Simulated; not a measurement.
# Cs3C5: from a guess to a relaxed structure, part 3 of 3

Aim: relax a trial structure of Cs3C5 and see where it ends.

DFT PBE, scalar-relativistic, plane waves, PAW.

### Step 5. Relaxation on the finer mesh

The end of the coarse run is made exact in the group found at a tolerance of 0.06 Å and reduced to its primitive cell.

Contents of input.yaml:

```yaml
crystal:
  lattice:
    - [6.3750525574, 0.0, 0.0]
    - [0.0, 6.3750525574, 0.0]
    - [0.0, 0.0, 6.3750525574]
  atoms:
    - { symbol: Cs, position: [0.5, 0.0, 0.0] }
    - { symbol: Cs, position: [0.0, 0.5, 0.0] }
    - { symbol: Cs, position: [0.0, 0.0, 0.5] }
    - { symbol: C, position: [0.0, 0.0, 0.0], spin: 2.18 }
    - { symbol: C, position: [0.0, 0.5, 0.5], spin: 2.18 }
    - { symbol: C, position: [0.5, 0.0, 0.5], spin: 2.18 }
    - { symbol: C, position: [0.5, 0.5, 0.0], spin: 2.18 }
    - { symbol: C, position: [0.5, 0.5, 0.5], spin: -1.32 }
basis:
  ecutwfc: 420
kpoints:
  mp_grid: { grid: [6, 6, 6] }
hamiltonian:
  xc: pbe
scf:
  occupations: { method: gaussian, width: 0.1 }
output:
  forces: true
  stress: true
  eigenvalues: true
  populations: true
  write_density: true
  write_potential: true
  elf: true
  volumetric_format: npy
magnetization:
  spin_polarized: true
relax:
  adjacent_minimum: "off"
  f_tol: 0.01
  max_steps: 80
  cell: { stress_tol: 0.05 }
```

Started as:

```
dft run input.yaml --threads 1 --pin off --max-ram 2048MiB --backend cpu --events-out ev --progress --plain --runs-dir out
```

Standard output:

```text
Warning: RAYON_NUM_THREADS=1 ignored (pool sized by the plan → 1); use --threads N
Engine: dft, aarch64-unknown-linux-gnu
Pseudopotentials: kind: paw
Pseudopotential: Cs, paw, valence charge 9, recommended cutoff 420 eV (normal), Cs.paw
Pseudopotential: C, paw, valence charge 4, recommended cutoff 420 eV (normal), C.paw
Functional definition: PBE
  parameter kappa = 0.804
  parameter beta = 0.06672455060314922
  exchange = pbe_x(kappa = kappa, mu = beta*pi^2/3)
  correlation = pbe_c(beta = beta)
Crystal: 8 atoms, lattice volume = 259.090 Å³
Basis set: ecut = 420 eV, 5041 PW (Γ), exchange–correlation on 90×90×90 points (8 copies of the dense FFT grid, shifted against one another)
Bands: 37, of which v1, the nominal top of the filled ones, is band 24 counted from 1 (23 counted from 0)
Symmetry: 48 space group operations
Space group: Pm-3m (ITA 221), of the structure as read, at distance tolerance 6.4e-5 Å
Magnetic group: BNS 221.92 (UNI 1594), of the structure as read, at distance tolerance 6.4e-5 Å
k-points: 20 of 216
Non-local potential: Cs, projectors of the file, l = 0: 3, l = 1: 2, l = 2: 2, l = 3: 2
Non-local potential: C, projectors of the file, l = 0: 2, l = 1: 2, l = 2: 1
PAW form: soft (Blöchl's): semilocal exchange-correlation on the pseudo side does not see the compensation charge
PAW one-centre angular grid: Cs, 194 points (default); XC on 64 Gauss nodes
PAW one-centre angular grid: C, 110 points (default); XC on 64 Gauss nodes
Initial density: superposition of atomic densities (chi_scale 0.1, normalization cell, long waves kept (reshape's long-wave potential 0.03 eV rms))
Starting moments: Σ|m| = 10.04 μB on 5 of 8 sites
Initial wavefunctions: pseudopotential atomic-orbital guess
Functional: x = pbe(κ = 0.804, μ = 0.2195149727645171), c = pbe(β = 0.06672455060314922)
SCF iter   1: F=—  HF=-18242.952076 eV  |F-HF|=—  |Δ(HF+E_count)|=         —  Δρ=4.73e-2 (↑2.10e-2 ↓4.73e-2)  dr2=3.48e1  dr2_m=9.27e-1  M=10.267 μB ∫|m|=10.269 μB  β_m=0.30  ethr=3.10e-3  ⟨swp⟩=10.2  Hψ=7760  notcnv=0  defer=18
preconditioner: auto → Kerker (q_TF=auto, 2.053 Å⁻¹)  [metal: Δε(μ)=0.044 eV  Ē_g=9.034 eV  σ=0.100 eV  W_gap=0.24  n_scr=32 (ndim 8)  ℏωp=14.8 eV  f_vac=0.000  D(μ)=5.66/eV (n_scr^D=32)]
spin=Collinear: Kerker preconditioning applied to the charge; magnetization (m = ρ↑ − ρ↓) channel mixes plain (no charge-response kernel on spin).
SCF iter   2: F=—  HF=-18239.342934 eV  |F-HF|=—  |Δ(HF+E_count)|=    3.61e0  Δρ=1.33e-2 (↑1.33e-2 ↓1.18e-2)  dr2=2.50e0  dr2_m=2.11e-1  M=9.983 μB ∫|m|=11.164 μB  β_m=0.30  ethr=3.10e-3  ⟨swp⟩=2.9  Hψ=2711  notcnv=0  defer=143
SCF iter   3: F=—  HF=-18239.382740 eV  |F-HF|=—  |Δ(HF+E_count)|=   3.98e-2  Δρ=2.08e-2 (↑1.82e-2 ↓2.08e-2)  dr2=3.81e0  dr2_m=4.50e-1  M=7.844 μB ∫|m|=10.666 μB  β_m=0.30  ethr=3.10e-3  ⟨swp⟩=1.9  Hψ=1945  notcnv=0  defer=147
SCF iter   4: F=—  HF=-18239.401919 eV  |F-HF|=—  |Δ(HF+E_count)|=   1.92e-2  Δρ=1.03e-2 (↑9.57e-3 ↓1.03e-2)  dr2=2.16e0  dr2_m=1.08e-1  M=9.901 μB ∫|m|=11.190 μB  β_m=0.30  ethr=3.10e-3  ⟨swp⟩=2.0  Hψ=1848  notcnv=0  defer=147
SCF iter   5: F=—  HF=-18239.198672 eV  |F-HF|=—  |Δ(HF+E_count)|=   2.03e-1  Δρ=7.20e-3 (↑7.20e-3 ↓4.59e-3)  dr2=5.24e-1  dr2_m=3.71e-2  M=9.443 μB ∫|m|=11.047 μB  β_m=0.30  ethr=3.10e-3  ⟨swp⟩=2.1  Hψ=2172  notcnv=0  defer=146
Mixer restart at iter 5: flushing history
spin-set hold released at iteration 5 (site moments contracting): the magnetisation degrees of freedom join the quasi-Newton model from the next iteration; the mixer history was flushed
SCF iter   6: F=—  HF=-18239.242496 eV  |F-HF|=—  |Δ(HF+E_count)|=   4.38e-2  Δρ=1.42e-2 (↑7.30e-3 ↓1.42e-2)  dr2=1.38e0  dr2_m=1.63e-1  M=8.045 μB ∫|m|=10.760 μB  β_m=0.14  ethr=1.12e-3  ⟨swp⟩=2.0  Hψ=1780  notcnv=0  defer=143  recentre
SCF iter   7: F=—  HF=-18239.201107 eV  |F-HF|=—  |Δ(HF+E_count)|=   4.14e-2  Δρ=4.84e-3 (↑4.84e-3 ↓3.07e-3)  dr2=1.94e-1  dr2_m=2.10e-2  M=9.170 μB ∫|m|=10.996 μB  β_m=0.10  ethr=1.12e-3  ⟨swp⟩=1.8  Hψ=1698  notcnv=0  defer=143
SCF iter   8: F=—  HF=-18239.215124 eV  |F-HF|=—  |Δ(HF+E_count)|=   1.40e-2  Δρ=3.71e-3 (↑2.31e-3 ↓3.71e-3)  dr2=4.46e-2  dr2_m=1.67e-2  M=8.771 μB ∫|m|=10.942 μB  β_m=0.15  ethr=4.12e-4  ⟨swp⟩=1.0  Hψ=1464  notcnv=0  defer=143
SCF iter   9: F=—  HF=-18239.234137 eV  |F-HF|=—  |Δ(HF+E_count)|=   1.90e-2  Δρ=2.40e-3 (↑1.63e-3 ↓2.40e-3)  dr2=2.07e-2  dr2_m=7.81e-3  M=8.623 μB ∫|m|=10.973 μB  β_m=0.52  ethr=9.49e-5  ⟨swp⟩=2.3  Hψ=1919  notcnv=0  defer=143
SCF iter  10: F=—  HF=-18239.250679 eV  |F-HF|=—  |Δ(HF+E_count)|=   1.65e-2  Δρ=1.19e-3 (↑1.19e-3 ↓6.74e-4)  dr2=1.44e-2  dr2_m=7.75e-4  M=8.505 μB ∫|m|=11.062 μB  β_m=0.57  ethr=4.40e-5  ⟨swp⟩=2.5  Hψ=2878  notcnv=0  defer=143
SCF iter  11: F=—  HF=-18239.251303 eV  |F-HF|=—  |Δ(HF+E_count)|=   6.24e-4  Δρ=4.92e-4 (↑3.50e-4 ↓4.92e-4)  dr2=1.12e-3  dr2_m=3.22e-4  M=8.364 μB ∫|m|=11.060 μB  β_m=0.78  ethr=3.06e-5  ⟨swp⟩=1.0  Hψ=1455  notcnv=0  defer=143
SCF iter  12: F=—  HF=-18239.251802 eV  |F-HF|=—  |Δ(HF+E_count)|=   4.99e-4  Δρ=6.17e-4 (↑3.38e-4 ↓6.17e-4)  dr2=3.64e-3  dr2_m=3.16e-4  M=8.315 μB ∫|m|=11.065 μB  β_m=0.78  ethr=2.38e-6  ⟨swp⟩=1.9  Hψ=1495  notcnv=0  defer=143
SCF iter  13: F=—  HF=-18239.251769 eV  |F-HF|=—  |Δ(HF+E_count)|=   3.29e-5  Δρ=3.48e-4 (↑2.38e-4 ↓3.48e-4)  dr2=1.41e-3  dr2_m=9.20e-5  M=8.317 μB ∫|m|=11.072 μB  β_m=0.70  ethr=2.38e-6  ⟨swp⟩=1.3  Hψ=1348  notcnv=0  defer=143
SCF iter  14: F=—  HF=-18239.251722 eV  |F-HF|=—  |Δ(HF+E_count)|=   4.74e-5  Δρ=5.14e-5 (↑5.14e-5 ↓4.30e-5)  dr2=4.23e-5  dr2_m=2.08e-6  M=8.341 μB ∫|m|=11.075 μB  β_m=0.85  ethr=2.38e-6  ⟨swp⟩=1.0  Hψ=1337  notcnv=0  defer=143
SCF iter  15: F=—  HF=-18239.251768 eV  |F-HF|=—  |Δ(HF+E_count)|=   4.65e-5  Δρ=2.33e-5 (↑2.33e-5 ↓9.83e-6)  dr2=2.60e-6  dr2_m=5.13e-7  M=8.348 μB ∫|m|=11.074 μB  β_m=0.93  ethr=9.01e-8  ⟨swp⟩=1.0  Hψ=1337  notcnv=0  defer=143
SCF iter  16: F=—  HF=-18239.251769 eV  |F-HF|=—  |Δ(HF+E_count)|=   6.01e-7  Δρ=1.81e-5 (↑9.36e-6 ↓1.81e-5)  dr2=2.56e-6  dr2_m=2.94e-7  M=8.349 μB ∫|m|=11.073 μB  β_m=0.96  ethr=5.53e-9  ⟨swp⟩=1.8  Hψ=1775  notcnv=0  defer=143
SCF iter  17: F=-18239.251769 eV  HF=-18239.251769 eV  |F-HF|=2.29e-10  |Δ(HF+E_count)|=   1.93e-8  Δρ=1.66e-6 (↑1.66e-6 ↓8.68e-7)  dr2=1.58e-8  dr2_m=2.11e-9  M=8.347 μB ∫|m|=11.073 μB  ethr=2.13e-10  ⟨swp⟩=15.7  Hψ=10309  notcnv=0
SCF 1 converged in 17 iterations: F = -18239.251769 eV  dr2 = 1.58e-8
relax step   1: F+E_penalty+E_count = -18239.25176907 eV  Δ(F+E_penalty+E_count) = +0.000e0 eV  max|allowed force component| = 3.382e-29 eV/Å  Δτ_max = 0.0000 Å  P = -0.100 GPa  Ω = 259.090 Å³  (17 SCF iters, dr2 threshold 1.00e-7 eV, accepted)
[... 17 lines left out ...]
relax step   2: F+E_penalty+E_count = -18239.25346136 eV  Δ(F+E_penalty+E_count) = -1.692e-3 eV  max|allowed force component| = 9.105e-30 eV/Å  Δτ_max = 0.0000 Å  P = -0.051 GPa  Ω = 257.421 Å³  energy of the carried Pulay correction = +9.072e-4 eV  (8 SCF iters, dr2 threshold 2.48e-8 eV, accepted)
[... 14 lines left out ...]
relax step   3: F+E_penalty+E_count = -18239.25467079 eV  Δ(F+E_penalty+E_count) = -1.209e-3 eV  max|allowed force component| = 2.379e-30 eV/Å  Δτ_max = 0.0000 Å  P = +0.001 GPa  Ω = 255.705 Å³  energy of the carried Pulay correction = +1.846e-3 eV  (9 SCF iters, dr2 threshold 6.46e-9 eV, accepted)
[... 15 lines left out ...]
relax step   4: F+E_penalty+E_count = -18239.25294117 eV  Δ(F+E_penalty+E_count) = +1.730e-3 eV  max|allowed force component| = 2.929e-30 eV/Å  Δτ_max = 0.0000 Å  P = -0.009 GPa  Ω = 255.705 Å³  stress off target by 9.20e-3 GPa  SCF on the basis re-selected at this cell (its energy is not comparable with the rows above)  (9 SCF iters)
basis re-selected at this cell: Δ(F+E_penalty+E_count) = +1.730e-3 eV, ΔP = -0.010 GPa vs the last step (what re-selecting the basis moved, of the pressure what is left beyond the Pulay correction that the steps carried, after the strain that the cell walked since its last selection, with what the two solves' SCF thresholds leave and, on support functions, any second-order correction that the steps lacked; it is no measure of the basis error at this ecutwfc). This SCF's stress stands 9.20e-3 GPa from its target on what of the cell is left free (relax.cell.stress_tol is 5.00e-2 GPa) and its largest allowed force component is 2.93e-30 eV/Å (relax.f_tol is 1.00e-2 eV/Å): within both
SCF converged after 9 iterations
Magnetization: 8.3618 μB (27.6809 up, 19.3191 down)
Absolute magnetization: 11.0235 μB (∫|ρ↑−ρ↓|, with the PAW one-centre terms)
Spin contamination: 1.0310 ħ² per cell (⟨S²⟩ above its minimum at these occupations)
Per-site moments (μB) at R_I (Å): [(0.1276329504956733, 1.3091019967145812), (0.12763295049567389, 1.3091019967145812), (0.1276329504956734, 1.3091019967145812), (2.2678227208065076, 1.3091019967145812), (1.8814664891703206, 1.3091019967145812), (1.88146648917032, 1.3091019967145812), (1.8814664891703206, 1.3091019967145812), (-1.2394279810633986, 1.3091019967145812)]
Free energy (F): -18239.252941 eV
Harris-Foulkes:  -18239.252941 eV  (|F-HF|=1.46e-11)
Internal energy: -18239.177769 eV  (E = F + TS)
E sigma→0 (E₀):  -18239.215355 eV
Entropy (-TS):   -0.075172 eV (-9.396 meV/atom)
Fermi energy:    2.582820 eV
--- Per-component energies (eV) ---
  E_band       = -218.751863
  E_kinetic    = 814.779504
  E_local      = -1305.195603  (includes V_loc(G=0)·N_el)
  E_nonlocal   = 234.718823
  E_hartree    = 388.691407
  E_xc         = -746.740437
  E_vxc        = -654.211046  (∫ρ·V_xc dr)
  E_paw        = -15688.578507  (= ΣΔE_a)
  E_vpaw       = -86.226366  (= ΣTr[D̂ρ^β])
  E_aug_tail   = 0.000008  (compensation charges beyond the density's cutoff)
  E_ewald      = -1936.852965
  E_smearing   = -0.075172  (= −TS)
  E_closure    = -0.000000  (closes the sum)
  Σ components = -18239.252941   (vs F -18239.252941, Δ=0.00e0)
--- Forces (eV/Å), atoms counted from 1 ---
  atom   1  Cs    -0.00000000    -0.00000000    -0.00000000
  atom   2  Cs     0.00000000     0.00000000     0.00000000
  atom   3  Cs     0.00000000     0.00000000     0.00000000
  atom   4  C      0.00000000    -0.00000000     0.00000000
  atom   5  C      0.00000000     0.00000000    -0.00000000
  atom   6  C      0.00000000     0.00000000    -0.00000000
  atom   7  C     -0.00000000     0.00000000    -0.00000000
  atom   8  C      0.00000000     0.00000000    -0.00000000
  max |Σ_I F_I| component: 4.01e-30 eV/Å
--- Stress (GPa, compression-positive) ---
       -0.009199      -0.000000       0.000000
       -0.000000      -0.009199       0.000000
        0.000000       0.000000      -0.009199
  P = ⅓ Tr σ = -0.0092 GPa (-0.092 kbar)
--- Band table (eV; the first three rows and the last of 40) ---
  k-point 0 ↑: bands = ["-18.2284", "-18.1284", "-18.1284", "-6.3998", "-6.3817", "-6.1851", "-6.1851", "-5.5472", "-5.5472", "-5.5472", "-5.1089", "-5.1089", "-5.1089", "-4.9020", "-4.9020", "-4.9020", "-3.6684", "2.0160", "2.0160", "2.0160", "2.5328", "2.5328", "2.5328", "2.6157", "2.6157", "2.6157", "2.6728", "2.6728", "2.6728", "5.4147", "5.4147", "5.4147", "6.4241", "6.4241", "6.4241", "7.3320", "8.9297"]
[... 3 lines left out ...]
--- Relaxed structure (3 steps of the walk, 3 accepted, 1 SCFs on fresh bases) ---
  F+E_penalty+E_count = -18239.25294117 eV   max|allowed force component| = 2.929e-30 eV/Å   (the final SCF, on the basis selected at the relaxed cell)
  cell:  # Å, volume = 255.7046 Å³
    - [6.347161196191909, -9.027796614315168e-34, -2.246918268451775e-34]
    - [-9.027796614315168e-34, 6.347161196191909, 0.0]
    - [0.0, 0.0, 6.347161196191909]
  atoms:
    - { symbol: Cs, position: [0.5, 7.237912341839418e-36, -3.933648011759589e-36] }
    - { symbol: Cs, position: [5.507107217351712e-36, 0.5, -3.933648011796223e-36] }
    - { symbol: Cs, position: [-4.56303169276676e-36, 2.2028428865512072e-36, 0.5] }
    - { symbol: C, position: [-6.246633042279275e-35, -3.1469184090971905e-37, 1.1014214435286135e-36] }
    - { symbol: C, position: [2.816491976565405e-35, 0.5, 0.5] }
    - { symbol: C, position: [0.5, 4.7203776138289536e-36, 0.5] }
    - { symbol: C, position: [0.5, 0.5, -1.4161132846833304e-36] }
    - { symbol: C, position: [0.5, 0.5, 0.5] }
--- Löwdin populations: 8 sites ---
  site symbol       q [e]    m [muB]
     0     Cs      8.1362     0.0855
     1     Cs      8.1362     0.0855
     2     Cs      8.1362     0.0855
     3      C      4.6974     2.7208
     4      C      4.4784     2.2279
     5      C      4.4784     2.2279
     6      C      4.4784     2.2279
     7      C      4.2229    -1.4530
  spilling = 0.005018 (of n_electrons = 47.000000)
```

It took 95 s on 1 thread of Arm Neoverse V2, shared host; peak memory 0.66 GiB.

Step by step:

```csv
step,energy from step 1 (eV/cell),largest force component (eV/Å),pressure (GPa),volume (Å³)
1,0.0000,0.0000,-0.10,259.09
2,-0.0017,0.0000,-0.05,257.42
3,-0.0029,0.0000,0.00,255.70
4,-0.0012,0.0000,-0.01,255.70
```

Step 1 is the start. Step 4 repeats the geometry before it on a plane-wave basis chosen anew for that cell, so its energy need not be comparable with the rows above.

|  | before | after | change |
| --- | --- | --- | --- |
| a (Å) | 6.375 | 6.347 | -0.4 % |
| b (Å) | 6.375 | 6.347 | -0.4 % |
| c (Å) | 6.375 | 6.347 | -0.4 % |
| volume (Å³/atom) | 32.39 | 31.96 | -1.3 % |
| shortest distance (Å) | 3.188 | 3.174 | -0.4 % |
| space group (0.01 Å) | Pm-3m | Pm-3m | same |

Forces and stress were held to the start's 48 operations: a distortion of lower symmetry was not tested.

By site:

```csv
atom,moment in the atom's sphere (μB),Löwdin electrons
Cs1,0.13,8.14
Cs2,0.13,8.14
Cs3,0.13,8.14
C4,2.27,4.70
C5,1.88,4.48
C6,1.88,4.48
C7,1.88,4.48
C8,-1.24,4.22
```

The Löwdin counts miss 0.24 of the 47 electrons, which the atomic orbitals do not span, so they are no charges.

Density in a lattice plane of the grid's cell (edges 6.35 and 6.35 Å, at 0.000 of the third edge), which holds Cs and C.

Ten even steps from ' ' (-0.06 e/Å³) to '@' (1.59 e/Å³):
```
@@%%**--........--****==--==****--........--**%%
**++--::..    ..::==**##**##**==::..    ..::--++
::::....        ..::--==++==--::..        ....::
....              ....::::::....              ..
....                  ......                  ..
::::....              ......              ....::
++==--::..        ....::::::....        ..::--==
**##**==::..    ..::--++**++--::..    ..::==**##
--==****--........--**@@@@@@**--........--****==
  ::****==........--##@@@@@@##--........==****::
--==****--........--**@@@@@@**--........--****==
**##**==::..    ..::--++**++--::..    ..::==**##
++==--::..        ....::::::....        ..::--==
::::....              ......              ....::
....                  ......                  ..
....              ....::::::....              ..
::::....        ..::--==++==--::..        ....::
**++--::..    ..::==**##**##**==::..    ..::--++
@@%%**--........--****==--==****--........--**%%
@@@@##--......::==****::  ::****==::......--##@@
```
Columns run along the first of these edges and rows up along the second, over one cell in 24 and 20 even steps from the bottom left corner. Atoms in the plane (fractional): Cs at (0.50, 1.00), Cs at (1.00, 0.50), C at (1.00, 0.00), C at (0.50, 0.50).

ELF in the same plane.

Ten even steps from ' ' (0.00) to '@' (0.90):
```
++##@@@@##::..++@@@@##--..--##@@@@++..::##@@@@##
@@@@@@@@**::  ==%%@@@@%%%%%%@@@@%%==  ::**@@@@@@
@@%%%%##==..  ::**%%@@@@@@@@@@%%**::  ..==##%%%%
------::..      ::==++**##**++==::      ..::----
......              ..........              ....
##**++==::      ..::----------::..      ::==++**
@@@@@@%%**::  ..==##%%@@@@@@%%##==..  ::**%%@@@@
%%%%@@@@%%==  ::**@@@@@@@@@@@@@@**::  ==%%@@@@%%
..--##@@@@++..::##@@@@%%++%%@@@@##::..++@@@@##--
    ++@@@@++..::##@@@@==  ==@@@@##::..++@@@@++  
..--##@@@@++..::##@@@@%%++%%@@@@##::..++@@@@##--
%%%%@@@@%%==  ::**@@@@@@@@@@@@@@**::  ==%%@@@@%%
@@@@@@%%**::  ..==##%%@@@@@@%%##==..  ::**%%@@@@
##**++==::      ..::----------::..      ::==++**
......              ..........              ....
------::..      ::==++**##**++==::      ..::----
@@%%%%##==..  ::**%%@@@@@@@@@@%%**::  ..==##%%%%
@@@@@@@@**::  ==%%@@@@%%%%%%@@@@%%==  ::**@@@@@@
++##@@@@##::..++@@@@##--..--##@@@@++..::##@@@@##
  --%%@@##::..++@@@@++      ++@@@@++..::##@@%%--
```
Columns run along the first of these edges and rows up along the second, over one cell in 24 and 20 even steps from the bottom left corner. Atoms in the plane (fractional): Cs at (0.50, 1.00), Cs at (1.00, 0.50), C at (1.00, 0.00), C at (0.50, 0.50).

Both are smooth fields of the valence electrons: close to the nuclei they are not physical.

Spin density (up less down) in a lattice plane of the grid's cell (edges 6.35 and 6.35 Å, at 0.000 of the third edge), which holds Cs and C.

Ten even steps from ' ' (-0.01 e/Å³) to '@' (1.20 e/Å³):
```
%%**==::                                  ::==**
==--::..                                  ..::--
......                                      ....
                                                
                                                
                                                
                    ..........                  
                  ..::--==--::..                
                  ::==**##**==::                
                ..::++%%%%%%++::..              
                  ::==**##**==::                
                  ..::--==--::..                
                    ..........                  
                                                
                                                
                                                
......                                      ....
==--::..                                  ..::--
%%**==::                                  ::==**
@@%%++::..                              ..::++%%
```
Columns run along the first of these edges and rows up along the second, over one cell in 24 and 20 even steps from the bottom left corner. Atoms in the plane (fractional): Cs at (0.50, 1.00), Cs at (1.00, 0.50), C at (1.00, 0.00), C at (0.50, 0.50).

Maxima of ELF outside the ion cores: 0.90 beside C, off the lines to its neighbours, 0.8 Å from C; 0.88 in the shell around C, 0.7 Å from C.

### Step 6. A run with other settings

Edit input.yaml of step 5 so:

```diff
@@ -2,5 +2,5 @@
   lattice:
-    - [6.3750525574, 0.0, 0.0]
-    - [0.0, 6.3750525574, 0.0]
-    - [0.0, 0.0, 6.3750525574]
+    - [6.3471611962, 0.0, 0.0]
+    - [0.0, 6.3471611962, 0.0]
+    - [0.0, 0.0, 6.3471611962]
   atoms:
@@ -22,17 +22,9 @@
   occupations: { method: gaussian, width: 0.1 }
+  max_iter: 75
 output:
   forces: true
+  eigenvalues: true
   stress: true
-  eigenvalues: true
-  populations: true
-  write_density: true
-  write_potential: true
-  elf: true
-  volumetric_format: npy
 magnetization:
   spin_polarized: true
-relax:
-  adjacent_minimum: "off"
-  f_tol: 0.01
-  max_steps: 80
-  cell: { stress_tol: 0.05 }
+  initial_magnetization: 40
```

Started as:

```
dft run input.yaml --threads 1 --pin off --max-ram 2048MiB --backend cpu --events-out ev --progress --plain --runs-dir out
```

Standard output (excerpt; [...] marks lines left out):

```text
Warning: RAYON_NUM_THREADS=1 ignored (pool sized by the plan → 1); use --threads N
[...]
[... 4 set-up lines as earlier in the session ...]
[...]
Crystal: 8 atoms, lattice volume = 255.705 Å³
[...]
  atom   5  C      0.00000000    -0.00000000    -0.00000000
  atom   6  C     -0.00000000    -0.00000000     0.00000000
  atom   7  C      0.00000000     0.00000000     0.00000000
  atom   8  C      0.00000000    -0.00000000    -0.00000000
[...]
--- Stress (GPa, compression-positive) ---
       -0.009150       0.000000       0.000000
       -0.000000      -0.009150       0.000000
        0.000000       0.000000      -0.009150
  P = ⅓ Tr σ = -0.0091 GPa (-0.091 kbar)
--- Band table (eV; the first three rows and the last of 40) ---
[...]
```

It took 45 s on 1 thread of Arm Neoverse V2, shared host; peak memory 0.71 GiB.

### Step 7. A look at that input

This run ends as converged. Convergence says nothing about whether the input makes sense.

In the input, magnetization.initial_magnetization is 40. What could go wrong: unphysical spin. No harm here: the energy lies within 1 meV an atom of the sound run's.

The way back: delete magnetization.initial_magnetization (the default then holds).

```csv
run,ending,energy change,pressure (GPa),gap (eV),abs. moment (μB),force (eV/Å),cycles,time
step 5,converged,0,0.0,0.00,11.02,0.00,-,95 s
altered,converged,0.0 meV/atom,0.0,0.00,11.02,0.00,23,45 s
```

The changed input (spin start) leaves the energy the same to the digits printed.

### Step 8. Summary of results

What follows sums up all 3 parts. Changes of volume or cell count from the first structure of part 1.

| quantity | value |
| --- | --- |
| symmetry at the end (tolerance 0.05 Å) | space group Pm-3m (No. 221) |
| conventional cell | a = 6.347 Å, b = 6.347 Å, c = 6.347 Å, α = 90.00°, β = 90.00°, γ = 90.00° |
| volume | 31.96 Å³/atom |
| energy over the elements | +3.47 eV/atom |
| gap on the mesh | none (metal) |
| total moment | 8.36 μB/cell |

What this shows: The space group Pm-3m (No. 221) is kept, and the volume per atom shrinks by 4.7 % from the first guess. With a positive formation energy it can't be a ground state. No finished test with a distortion of lower symmetry is shown, so the end may be a saddle point. Other magnetic orders were not searched.
